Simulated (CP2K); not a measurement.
# C3H7BOS (SMILES BSC(=C)OC), step by step

Aim: a geometry optimisation (PM6), then a structure relaxation of C3H7BOS. 

Program for the calculation: CP2K 2026.2.

4 further runs of the same task are left out: 2 that didn't finish, 2 set aside as unsound or not needed.

## Step 1: Starting point

The species is C3H7BOS (13 atoms), meant as a singlet with charge 0. SMILES: `BSC(=C)OC`. Geometry: a rough force-field guess. This is one conformer, not always the lowest. The run starts from this shape.

Bond lengths: B1–S2 1.920 Å, S2–C3 1.791 Å, C3–C4 1.293 Å, C3–O5 1.434 Å, O5–C6 1.430 Å, B1–H7 1.133 Å, B1–H8 1.185 Å, C4–H9 1.006 Å, C4–H10 1.147 Å, C6–H11 1.098 Å, C6–H12 1.113 Å, C6–H13 1.111 Å. Some angles: B1–S2–C3 92.7°, S2–C3–C4 124.8°, S2–C3–O5 120.9°, C4–C3–O5 114.3°, C3–O5–C6 122.8°, S2–B1–H7 120.7°, S2–B1–H8 115.3°, C3–C4–H9 126.2°, C3–C4–H10 114.2°, O5–C6–H11 110.3°.

## Step 2: A structure relaxation at PM6 (run 1)

Input file mol.inp:

```
&GLOBAL
   PROJECT mol
   RUN_TYPE GEO_OPT
   PRINT_LEVEL LOW
&END GLOBAL
&MOTION
   &GEO_OPT
      OPTIMIZER BFGS
      MAX_ITER 100
      MAX_FORCE 4.5E-04
      RMS_FORCE 3.0E-04
   &END GEO_OPT
   &PRINT
      &TRAJECTORY
         &EACH
            GEO_OPT 1
         &END EACH
      &END TRAJECTORY
      &FORCES ON
         &EACH
            GEO_OPT 1
         &END EACH
      &END FORCES
      &RESTART OFF
      &END RESTART
      &RESTART_HISTORY OFF
      &END RESTART_HISTORY
   &END PRINT
&END MOTION
&FORCE_EVAL
   METHOD QUICKSTEP
   &DFT
      &QS
         METHOD PM6
         EPS_DEFAULT 1.0E-10
         &SE
            &COULOMB
               CUTOFF [angstrom] 50
               RC_RANGE [angstrom] 0
            &END COULOMB
            &EXCHANGE
               CUTOFF [angstrom] 50
               RC_RANGE [angstrom] 0
            &END EXCHANGE
         &END SE
      &END QS
      &POISSON
         PERIODIC NONE
         POISSON_SOLVER ANALYTIC
      &END POISSON
      &SCF
         SCF_GUESS ATOMIC
         EPS_SCF 1.0E-07
         MAX_SCF 100
         ADDED_MOS 2
         &DIAGONALIZATION
            ALGORITHM STANDARD
         &END DIAGONALIZATION
         &MIXING
            METHOD DIRECT_P_MIXING
            ALPHA 0.4
         &END MIXING
      &END SCF
      &PRINT
         &MOMENTS
            PERIODIC F
            REFERENCE COM
            MAX_MOMENT 1
         &END MOMENTS
         &MULLIKEN OFF
         &END MULLIKEN
         &HIRSHFELD OFF
         &END HIRSHFELD
      &END PRINT
   &END DFT
   &SUBSYS
      &CELL
         ABC 21 19.8 20.2
         PERIODIC NONE
      &END CELL
      &COORD
         B     -1.453100    -1.609600     0.268100
         S     -1.443600     0.232300     0.811400
         C     -0.259700     0.687900    -0.453600
         C     -0.569500     1.121800    -1.631900
         O      1.150100     0.608300    -0.205100
         C      1.692500     0.224700     1.060800
         H     -0.737400    -2.353400     0.735100
         H     -2.231600    -1.881700    -0.582400
         H      0.075600     1.408500    -2.348700
         H     -1.698300     1.182700    -1.827900
         H      2.789500     0.258600     1.030300
         H      1.361800     0.894400     1.886200
         H      1.344000    -0.809200     1.272500
      &END COORD
      &TOPOLOGY
         &CENTER_COORDINATES
         &END CENTER_COORDINATES
      &END TOPOLOGY
   &END SUBSYS
&END FORCE_EVAL
```

Command:

```bash
$ OMP_NUM_THREADS=1 cp2k.psmp mol.inp > mol.out
```

The log of the run:

```text
CP2K| version string:                                       CP2K version 2026.2
[...]
 GLOBAL| Method name                                                        CP2K
[...]
 GLOBAL| Run type                                                        GEO_OPT
[...]
                             - Atoms:                                         13
[...]
                             - Spherical basis functions:                     36
[...]
 Number of electrons:                                                         34
[...]
     1 P_Mix/Diag. 0.40E+00    0.0     0.78953058       -27.8047657437 -2.78E+01
[...]
  *** SCF run converged in    33 steps ***
[...]
 ENERGY| Total FORCE_EVAL ( QS ) energy [hartree]            -36.087887409916334
[...]
 OPT| Step number                                                              0
[...]
 OPT| Total energy [hartree]                                      -36.0878874099
[...]
 OPT| Step number                                                             69
[...]
 OPT| Total energy [hartree]                                      -36.1272900886
[...]
 OPT| Step number                                                             70
[...]
 OPT| Total energy [hartree]                                      -36.1272901490
[...]
 ***                    GEOMETRY OPTIMIZATION COMPLETED                      ***
[...]
    16 DIIS/Diag.  0.95E-07    0.0     0.00000003       -36.1272901490  4.26E-14
  *** SCF run converged in    16 steps ***
  Core-core repulsion energy [eV]:                           2733.13921051187481
  Core Hamiltonian energy [eV]:                             -1554.77594236828736
  Two-electron integral energy [eV]:                        -4322.87365617235082
  Electronic energy [eV]:                                   -3716.21277045446323
  Total energy [eV]:                                         -983.07355994258842
  Atomic reference energy [eV]:                               982.13394297170782
  Heat of formation [kcal/mol]:                               -21.66808381741368
[...]
 SE_DIPOLE| Moment [Debye]         -0.58575400       1.08578850      -0.84354954
 SE_DIPOLE| Derivative [a.u.]       0.00000000       0.00000000       0.00000000
 ENERGY| Total FORCE_EVAL ( QS ) energy [hartree]            -36.127290149035446
[...]
```

It took 3.6 s on 1 thread of Arm Neoverse V1, shared host.

The path in brief:

| step | energy from the first frame kept (eV) | largest force (eV/Å) |
| --- | --- | --- |
| 1 | 0.0000 | 1.6689 |
| 4 | -0.1359 | 0.1236 |
| 7 | -0.1542 | 0.1586 |
| 10 | -0.2008 | 0.6797 |
| 13 | -0.3963 | 1.2259 |
| 16 | -0.4993 | 1.6074 |
| 19 | -0.6229 | 0.4719 |
| 22 | -0.6776 | 0.3335 |
| 25 | -0.6856 | 0.0536 |
| 28 | -0.6868 | 0.0212 |
| 31 | -0.6873 | 0.0324 |
| 34 | -0.6877 | 0.0428 |
| 37 | -0.6881 | 0.0348 |
| 40 | -0.6883 | 0.0181 |
| 43 | -0.6885 | 0.0405 |
| 46 | -0.6889 | 0.0516 |
| 49 | -0.6899 | 0.0885 |
| 52 | -0.6906 | 0.0416 |
| 55 | -0.6918 | 0.0490 |
| 58 | -0.6935 | 0.0381 |
| 61 | -0.6937 | 0.0189 |
| 64 | -0.6937 | 0.0101 |
| 67 | -0.6938 | 0.0080 |
| 70 | -0.6938 | 0.0027 |
| 71 | -0.6938 | 0.0027 |

After the run. Bond lengths: B1–S2 1.759 Å, S2–C3 1.771 Å, C3–C4 1.331 Å, C3–O5 1.368 Å, O5–C6 1.449 Å, B1–H7 1.187 Å, B1–H8 1.185 Å, C4–H9 1.083 Å, C4–H10 1.077 Å, C6–H11 1.099 Å, C6–H12 1.094 Å, C6–H13 1.093 Å. Some angles: B1–S2–C3 105.7°, S2–C3–C4 124.9°, S2–C3–O5 116.8°, C4–C3–O5 118.3°, C3–O5–C6 118.7°, S2–B1–H7 113.9°, S2–B1–H8 121.7°, C3–C4–H9 122.2°, C3–C4–H10 124.4°, O5–C6–H11 101.2°.

## Step 3: A geometry optimisation at PM6 (run 2)

Input file calc.inp:

```
&GLOBAL
   PROJECT_NAME calc
   RUN_TYPE GEO_OPT
   PRINT_LEVEL LOW
&END

&FORCE_EVAL
   METHOD Quickstep
   &DFT
      &QS
         METHOD PM6
         EPS_DEFAULT 1.0E-10
         &SE
            &COULOMB
               CUTOFF [angstrom] 50
               RC_RANGE [angstrom] 0
            &END
            &EXCHANGE
               CUTOFF [angstrom] 50
               RC_RANGE [angstrom] 0
            &END
         &END
      &END
      &POISSON
         PERIODIC NONE
         POISSON_SOLVER ANALYTIC
      &END
      &SCF
         SCF_GUESS ATOMIC
         EPS_SCF 1.0E-07
         MAX_SCF 100
         ADDED_MOS 2
         &DIAGONALIZATION
            ALGORITHM STANDARD
         &END
         &MIXING
            METHOD DIRECT_P_MIXING
            ALPHA 0.4
         &END
      &END
      &PRINT
         &MOMENTS
            PERIODIC F
            REFERENCE COM
            MAX_MOMENT 1
         &END
         &MULLIKEN OFF
         &END
         &HIRSHFELD OFF
         &END
      &END
   &END
   &SUBSYS
      &CELL
         ABC 21.2 19.7 20.2
         PERIODIC NONE
      &END
      &COORD
         B     -1.453100    -1.609600     0.268100
         S     -1.443600     0.232300     0.811400
         C     -0.259700     0.687900    -0.453600
         C     -0.569500     1.121800    -1.631900
         O      1.150100     0.608300    -0.205100
         C      1.692500     0.224700     1.060800
         H     -2.385381    -2.242250     0.387095
         H     -0.427814    -2.013642    -0.166629
         H      0.075600     1.408500    -2.348700
         H     -1.698300     1.182700    -1.827900
         H      2.789500     0.258600     1.030300
         H      1.361800     0.894400     1.886200
         H      1.344000    -0.809200     1.272500
      &END
      &TOPOLOGY
         &CENTER_COORDINATES
         &END
      &END
   &END
&END

&MOTION
   &GEO_OPT
      OPTIMIZER BFGS
      MAX_ITER 100
      MAX_FORCE 4.5E-04
      RMS_FORCE 3.0E-04
   &END
   &PRINT
      &TRAJECTORY
         &EACH
            GEO_OPT 1
         &END
      &END
      &FORCES ON
         &EACH
            GEO_OPT 1
         &END
      &END
      &RESTART OFF
      &END
      &RESTART_HISTORY OFF
      &END
   &END
&END
```

Command:

```bash
$ OMP_NUM_THREADS=1 cp2k.psmp -i calc.inp > calc.out 2>&1
```

The log of the run:

```text
CP2K| version string:                                       CP2K version 2026.2
[...]
 GLOBAL| Method name                                                        CP2K
[...]
 GLOBAL| Run type                                                        GEO_OPT
[...]
                             - Atoms:                                         13
[...]
                             - Spherical basis functions:                     36
[...]
 Number of electrons:                                                         34
[...]
     1 P_Mix/Diag. 0.40E+00    0.0     0.78951624       -27.8044441997 -2.78E+01
[...]
  *** SCF run converged in    31 steps ***
[...]
 ENERGY| Total FORCE_EVAL ( QS ) energy [hartree]            -36.097173673714607
[...]
 OPT| Step number                                                              0
[...]
 OPT| Total energy [hartree]                                      -36.0971736737
[...]
 OPT| Step number                                                             76
[...]
 OPT| Total energy [hartree]                                      -36.1272784564
[...]
 OPT| Step number                                                             77
[...]
 OPT| Total energy [hartree]                                      -36.1272800431
[...]
 ***                    GEOMETRY OPTIMIZATION COMPLETED                      ***
[...]
    17 DIIS/Diag.  0.50E-07    0.0     0.00000008       -36.1272800431  7.11E-15
  *** SCF run converged in    17 steps ***
  Core-core repulsion energy [eV]:                           2732.67815896073898
  Core Hamiltonian energy [eV]:                             -1554.79931041259601
  Two-electron integral energy [eV]:                        -4321.90426698890951
  Electronic energy [eV]:                                   -3715.75144390705100
  Total energy [eV]:                                         -983.07328494631156
  Atomic reference energy [eV]:                               982.13394297170782
  Heat of formation [kcal/mol]:                               -21.66174225211408
[...]
 SE_DIPOLE| Moment [Debye]         -0.38320487       0.93753162      -1.03917386
 SE_DIPOLE| Derivative [a.u.]       0.00000000       0.00000000       0.00000000
 ENERGY| Total FORCE_EVAL ( QS ) energy [hartree]            -36.127280043107781
[...]
```

Run time: 3.6 s. Hardware: 1 thread of Arm Neoverse V1, shared host.

The path in brief:

| step | energy from the first frame kept (eV) | largest force (eV/Å) |
| --- | --- | --- |
| 1 | 0.0000 | 1.7533 |
| 5 | -0.2321 | 0.6185 |
| 9 | -0.3279 | 0.3502 |
| 13 | -0.3348 | 0.0873 |
| 17 | -0.3371 | 0.0898 |
| 21 | -0.3385 | 0.0321 |
| 25 | -0.3389 | 0.0197 |
| 29 | -0.3395 | 0.0325 |
| 33 | -0.3404 | 0.0540 |
| 37 | -0.3421 | 0.1594 |
| 41 | -0.3447 | 0.0358 |
| 45 | -0.3458 | 0.0364 |
| 49 | -0.3468 | 0.0540 |
| 53 | -0.3478 | 0.0269 |
| 57 | -0.3481 | 0.0436 |
| 61 | -0.3489 | 0.0343 |
| 65 | -0.3495 | 0.0516 |
| 69 | -0.3501 | 0.0496 |
| 73 | -0.3513 | 0.0505 |
| 77 | -0.3518 | 0.0179 |
| 78 | -0.3518 | 0.0179 |

After the run. Bond lengths: B1–S2 1.760 Å, S2–C3 1.771 Å, C3–C4 1.331 Å, C3–O5 1.368 Å, O5–C6 1.449 Å, B1–H7 1.187 Å, B1–H8 1.185 Å, C4–H9 1.083 Å, C4–H10 1.077 Å, C6–H11 1.099 Å, C6–H12 1.095 Å, C6–H13 1.094 Å. Some angles: B1–S2–C3 105.6°, S2–C3–C4 124.7°, S2–C3–O5 117.0°, C4–C3–O5 118.2°, C3–O5–C6 118.7°, S2–B1–H7 113.9°, S2–B1–H8 121.7°, C3–C4–H9 122.2°, C3–C4–H10 124.4°, O5–C6–H11 101.1°.

## Step 4: Results

```
                           quantity           value
run 1, PM6: total energy at the end    -36.12729 Eh
          run 1, PM6: dipole moment          1.49 D
      run 1, PM6: heat of formation  -21.7 kcal/mol
run 2, PM6: total energy at the end    -36.12728 Eh
          run 2, PM6: dipole moment          1.45 D
```

**Reading.** The optimisation (run 1, PM6) took 70 steps. The optimisation (run 2, PM6) took 77 steps.
